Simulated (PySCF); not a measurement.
# [CmOS]−: forces at shaken geometries

Aim: move all atoms of relaxed [CmOS]− at random and read energies and forces. It is a constructed species; whether it can be made isn't addressed.

Computed with PySCF 2.14.0. Level: PBE0, Cm Stuttgart RSC 1997 with ECP60, O def2-SVP, S def2-SVP; scalar-relativistic core potentials, no spin–orbit coupling.

3 further runs of the same task are left out: 2 for a known fault of the program, 1 that didn't finish.

### Step 1. The system as given

3 atoms, charge -1, spin multiplicity 8.

Bond lengths: Cm1–O2 1.865 Å, Cm1–S3 2.494 Å. Angles: O2–Cm1–S3 180.0°.

Geometry (Å):

```xyz
3
CmOS
Cm    0.0000    0.0000    0.1847
O     0.0000    0.0000    2.0499
S     0.0000    0.0000   -2.3093
```

Formal oxidation states: Cm +3. An earlier session relaxed this geometry at PBE0, Cm Stuttgart RSC 1997 with ECP60, O def2-SVP, S def2-SVP (octet, point group C∞v).

Its energy there is -1112.130444 Eh.

### Step 2. Atoms moved at random, σ = 0.03 Å

run.py (the lines that set the calculation) reads:

```python
mol = gto.M(atom='''
Cm    -0.00455     0.01593     0.17092
O     -0.00859    -0.01364     2.02629
S      0.01313    -0.00229    -2.27188''',
    basis={'Cm': 'Stuttgart RSC 1997', 'O': 'def2-SVP', 'S': 'def2-SVP'},
    ecp={'Cm': 'Stuttgart RSC 1997'},
    charge=-1, spin=7)
mf = dft.UKS(mol, xc='PBE0')
mf.grids.atom_grid = (50, 194)  # f atoms: unpruned, at least (60, 302)
mf = mf.density_fit()  # fitting sets: Cm AutoAux, O def2-universal-JKFIT, S def2-universal-JKFIT
mf.conv_tol = 1e-08; mf.max_cycle = 55
mf.kernel(dm0)  # dm0: the density of the relaxed state
```

On the command line:

```sh
> OMP_NUM_THREADS=4 python run.py
```

Output:

```text
init E= -1112.13995009211
  HOMO = -0.00400877463318  LUMO = 0.0722305953026  gap/eV = 2.07458
cycle= 1 E= -1112.12962215609  delta_E= 0.0103  |g|= 0.0214  |ddm|= 0.0999
  HOMO = -0.00740811159722  LUMO = 0.0703342425427  gap/eV = 2.11548
cycle= 2 E= -1112.12865150987  delta_E= 0.000971  |g|= 0.0554  |ddm|= 0.0996
  HOMO = -0.00844957208743  LUMO = 0.0701193153348  gap/eV = 2.13797
cycle= 3 E= -1112.12992144537  delta_E= -0.00127  |g|= 0.0062  |ddm|= 0.0936
  HOMO = -0.00781735640985  LUMO = 0.0703211177787  gap/eV = 2.12626
cycle= 4 E= -1112.12994387549  delta_E= -2.24e-05  |g|= 0.00332  |ddm|= 0.0228
  HOMO = -0.00778630652881  LUMO = 0.0703924778604  gap/eV = 2.12735
cycle= 5 E= -1112.12994755363  delta_E= -3.68e-06  |g|= 0.0025  |ddm|= 0.00625
  HOMO = -0.00779009862616  LUMO = 0.0704203187331  gap/eV = 2.12821
cycle= 6 E= -1112.12995122275  delta_E= -3.67e-06  |g|= 0.00068  |ddm|= 0.00411
  HOMO = -0.00784640218104  LUMO = 0.0704260178601  gap/eV = 2.12990
cycle= 7 E= -1112.12995207919  delta_E= -8.56e-07  |g|= 0.000297  |ddm|= 0.00314
  HOMO = -0.00783833979663  LUMO = 0.0704318950955  gap/eV = 2.12984
cycle= 8 E= -1112.1299522043  delta_E= -1.25e-07  |g|= 0.00012  |ddm|= 0.00141
  HOMO = -0.00785573066537  LUMO = 0.0704265437277  gap/eV = 2.13017
cycle= 9 E= -1112.12995221746  delta_E= -1.32e-08  |g|= 3.87e-05  |ddm|= 0.000427
  HOMO = -0.00785758098056  LUMO = 0.0704260936428  gap/eV = 2.13021
cycle= 10 E= -1112.12995221923  delta_E= -1.77e-09  |g|= 1.35e-05  |ddm|= 0.00013
  HOMO = -0.0078570580491  LUMO = 0.0704269133774  gap/eV = 2.13022
Extra cycle  E= -1112.12995221946  delta_E= -2.28e-10  |g|= 1.72e-05  |ddm|= 6.91e-05
converged SCF energy = -1112.12995221946  <S^2> = 16.063392  2S+1 = 8.077968
```

It took 9 s on 4 threads of Intel Xeon Platinum 8259CL at 2.50GHz (Skylake/Cascade Lake), shared host.

Read off: E = -1112.129952 Eh (+0.013 eV from the relaxed state), HOMO -0.21 eV, LUMO 1.79 eV (over both spins), ⟨S²⟩ = 16.063, Mulliken charge on Cm1 +0.01 e, largest force component 0.493 eV/Å. The state is spin-contaminated.

| atom | Fx | Fy | Fz (eV/Å) |
| --- | --- | --- | --- |
| Cm1 | -0.001 | 0.002 | 0.252 |
| O2 | -0.002 | -0.002 | 0.241 |
| S3 | 0.003 | 0.000 | -0.493 |

### Step 3. Atoms moved at random, σ = 0.03 Å

Changes to run.py (the lines that set the calculation) since step 2:

```diff
@@ -1,5 +1,5 @@
 mol = gto.M(atom='''
-Cm    -0.00455     0.01593     0.17092
-O     -0.00859    -0.01364     2.02629
-S      0.01313    -0.00229    -2.27188''',
+Cm     0.00907     0.01002     0.19494
+O      0.06931    -0.01650     2.07234
+S     -0.07838     0.00648    -2.34194''',
     basis={'Cm': 'Stuttgart RSC 1997', 'O': 'def2-SVP', 'S': 'def2-SVP'},
```

On the command line:

```sh
> OMP_NUM_THREADS=4 python run.py
```

Output:

```text
init E= -1112.11883034212
  HOMO = -0.018113372619  LUMO = 0.0657784915746  gap/eV = 2.28281
cycle= 1 E= -1112.12968895052  delta_E= -0.0109  |g|= 0.0229  |ddm|= 0.114
  HOMO = -0.012442643515  LUMO = 0.0691689796277  gap/eV = 2.22077
cycle= 2 E= -1112.12887838872  delta_E= 0.000811  |g|= 0.0546  |ddm|= 0.0864
  HOMO = -0.0118154160703  LUMO = 0.0692645539941  gap/eV = 2.20630
cycle= 3 E= -1112.13003503754  delta_E= -0.00116  |g|= 0.00921  |ddm|= 0.0783
  HOMO = -0.0127438838329  LUMO = 0.0689499693346  gap/eV = 2.22300
cycle= 4 E= -1112.13006657835  delta_E= -3.15e-05  |g|= 0.00389  |ddm|= 0.0268
  HOMO = -0.0128096745977  LUMO = 0.0688579922075  gap/eV = 2.22229
cycle= 5 E= -1112.13007407923  delta_E= -7.5e-06  |g|= 0.00306  |ddm|= 0.009
  HOMO = -0.012748616418  LUMO = 0.0688561213193  gap/eV = 2.22058
cycle= 6 E= -1112.13007919659  delta_E= -5.12e-06  |g|= 0.000856  |ddm|= 0.00618
  HOMO = -0.0127104486923  LUMO = 0.068851308509  gap/eV = 2.21941
cycle= 7 E= -1112.13008030263  delta_E= -1.11e-06  |g|= 0.000369  |ddm|= 0.00413
  HOMO = -0.0127160480158  LUMO = 0.0688435682505  gap/eV = 2.21935
cycle= 8 E= -1112.13008049078  delta_E= -1.88e-07  |g|= 0.000149  |ddm|= 0.00148
  HOMO = -0.0126946230117  LUMO = 0.0688491358425  gap/eV = 2.21892
cycle= 9 E= -1112.13008053015  delta_E= -3.94e-08  |g|= 6.56e-05  |ddm|= 0.000687
  HOMO = -0.0126927479683  LUMO = 0.0688483554702  gap/eV = 2.21885
cycle= 10 E= -1112.13008053865  delta_E= -8.5e-09  |g|= 2.79e-05  |ddm|= 0.00029
  HOMO = -0.0126926107982  LUMO = 0.0688474345191  gap/eV = 2.21882
Extra cycle  E= -1112.13008054023  delta_E= -1.58e-09  |g|= 3.51e-05  |ddm|= 0.000157
converged SCF energy = -1112.13008054023  <S^2> = 16.095893  2S+1 = 8.086011
```

Wall time 8.4 s (4 threads of Intel Xeon Platinum 8259CL at 2.50GHz (Skylake/Cascade Lake), shared host).

Read off: E = -1112.130081 Eh (+0.010 eV from the relaxed state), HOMO -0.35 eV, LUMO 1.79 eV (over both spins), ⟨S²⟩ = 16.096, Mulliken charge on Cm1 +0.04 e, largest force component 0.349 eV/Å. The state is spin-contaminated.

```csv
atom,Fx,Fy,Fz (eV/Å)
Cm1,-0.005,-0.004,0.005
O2,-0.005,0.003,-0.349
S3,0.011,0.001,0.344
```

### Step 4. Atoms moved at random, σ = 0.15 Å

Changes to run.py (the lines that set the calculation) since step 3:

```diff
@@ -1,5 +1,5 @@
 mol = gto.M(atom='''
-Cm     0.00907     0.01002     0.19494
-O      0.06931    -0.01650     2.07234
-S     -0.07838     0.00648    -2.34194''',
+Cm    -0.25767     0.07087     0.11617
+O      0.25297    -0.09695     2.09332
+S      0.00470     0.02607    -2.28416''',
     basis={'Cm': 'Stuttgart RSC 1997', 'O': 'def2-SVP', 'S': 'def2-SVP'},
```

On the command line:

```sh
> OMP_NUM_THREADS=4 python run.py
```

Output:

```text
init E= -1111.98733928423
  HOMO = -0.0552910805724  LUMO = 0.0296976455309  gap/eV = 2.31266
cycle= 1 E= -1112.0174569855  delta_E= -0.0301  |g|= 0.43  |ddm|= 1.03
  HOMO = 0.0707918991159  LUMO = 0.080774652946  gap/eV = 0.27164
cycle= 2 E= -1104.18823379624  delta_E= 7.83  |g|= 2.12  |ddm|=  3.2
  HOMO = -0.0880037870172  LUMO = 0.017416885087  gap/eV = 2.86864
cycle= 3 E= -1112.04097445763  delta_E= -7.85  |g|= 0.376  |ddm|= 3.13
  HOMO = -0.0616152188511  LUMO = 0.0288923866529  gap/eV = 2.46284
cycle= 4 E= -1112.09082604853  delta_E= -0.0499  |g|= 0.184  |ddm|= 0.344
  HOMO = -0.00944499254467  LUMO = 0.0646333631446  gap/eV = 2.01577
cycle= 5 E= -1112.08362976508  delta_E= 0.0072  |g|= 0.294  |ddm|= 0.668
  HOMO = -0.00372775674511  LUMO = 0.0658080045759  gap/eV = 1.89216
cycle= 6 E= -1112.11467259321  delta_E= -0.031  |g|= 0.0387  |ddm|= 0.496
  HOMO = -0.00683489451034  LUMO = 0.0645128771677  gap/eV = 1.94147
cycle= 7 E= -1112.11577036193  delta_E= -0.0011  |g|= 0.0149  |ddm|= 0.208
  HOMO = -0.00789715197999  LUMO = 0.0643225857585  gap/eV = 1.96520
cycle= 8 E= -1112.11595145214  delta_E= -0.000181  |g|= 0.011  |ddm|= 0.0401
  HOMO = -0.00853590733034  LUMO = 0.0642755490277  gap/eV = 1.98130
cycle= 9 E= -1112.11610283859  delta_E= -0.000151  |g|= 0.0053  |ddm|= 0.0327
  HOMO = -0.00961459076819  LUMO = 0.0644060890555  gap/eV = 2.01421
cycle= 10 E= -1112.11623612955  delta_E= -0.000133  |g|= 0.00228  |ddm|= 0.0518
  HOMO = -0.00939973355076  LUMO = 0.0647903289795  gap/eV = 2.01881
cycle= 11 E= -1112.11627534149  delta_E= -3.92e-05  |g|= 0.0015  |ddm|= 0.0299
  HOMO = -0.00946757239691  LUMO = 0.0649521110892  gap/eV = 2.02506
cycle= 12 E= -1112.11628805293  delta_E= -1.27e-05  |g|= 0.00109  |ddm|= 0.019
  HOMO = -0.0094222803973  LUMO = 0.0650506874742  gap/eV = 2.02651
cycle= 13 E= -1112.11629160299  delta_E= -3.55e-06  |g|= 0.000511  |ddm|= 0.0092
  HOMO = -0.00945320494945  LUMO = 0.0651074783897  gap/eV = 2.02890
cycle= 14 E= -1112.11629275208  delta_E= -1.15e-06  |g|= 0.000224  |ddm|= 0.00634
  HOMO = -0.0094937623081  LUMO = 0.0651115118609  gap/eV = 2.03011
cycle= 15 E= -1112.11629297825  delta_E= -2.26e-07  |g|= 0.000137  |ddm|= 0.00245
  HOMO = -0.00948918045634  LUMO = 0.0651353969997  gap/eV = 2.03064
cycle= 16 E= -1112.11629308352  delta_E= -1.05e-07  |g|= 6.04e-05  |ddm|= 0.0026
  HOMO = -0.00948026511132  LUMO = 0.0651332866417  gap/eV = 2.03034
cycle= 17 E= -1112.11629309138  delta_E= -7.86e-09  |g|= 3.38e-05  |ddm|= 0.000493
  HOMO = -0.00948463595462  LUMO = 0.065133317672  gap/eV = 2.03046
Extra cycle  E= -1112.11629309329  delta_E= -1.91e-09  |g|= 4.87e-05  |ddm|= 0.000247
converged SCF energy = -1112.11629309329  <S^2> = 16.158396  2S+1 = 8.1014556
```

Wall time 11 s (4 threads of Intel Xeon Platinum 8259CL at 2.50GHz (Skylake/Cascade Lake), shared host).

Result: E = -1112.116293 Eh (+0.385 eV from the relaxed state), HOMO -0.26 eV, LUMO 1.59 eV (over both spins), ⟨S²⟩ = 16.158, Mulliken charge on Cm1 +0.05 e, largest force component 4.112 eV/Å. The state is spin-contaminated.

| atom | Fx | Fy | Fz (eV/Å) |
| --- | --- | --- | --- |
| Cm1 | 0.579 | -0.220 | 4.112 |
| O2 | -0.743 | 0.253 | -3.163 |
| S3 | 0.163 | -0.034 | -0.949 |

### Step 5. The displacements side by side

| σ (Å) | energy rise (eV) | harmonic estimate −½ F·u (eV) | largest force component (eV/Å) |
| --- | --- | --- | --- |
| 0.03 | 0.013 | 0.014 | 0.49 |
| 0.03 | 0.010 | 0.010 | 0.35 |
| 0.15 | 0.385 | 0.410 | 4.11 |

Every displacement raises the energy. For a harmonic well the rise equals −½ F·u; the two differ by at most 6 % here (a move with σ = 0.15 Å), from anharmonicity, the grid and the small forces left at the relaxed point. These are double-zeta-type bases without diffuse functions. Spin–orbit coupling is left out for this open shell, where it can reorder the states. Open shells may have lower solutions than the one found.
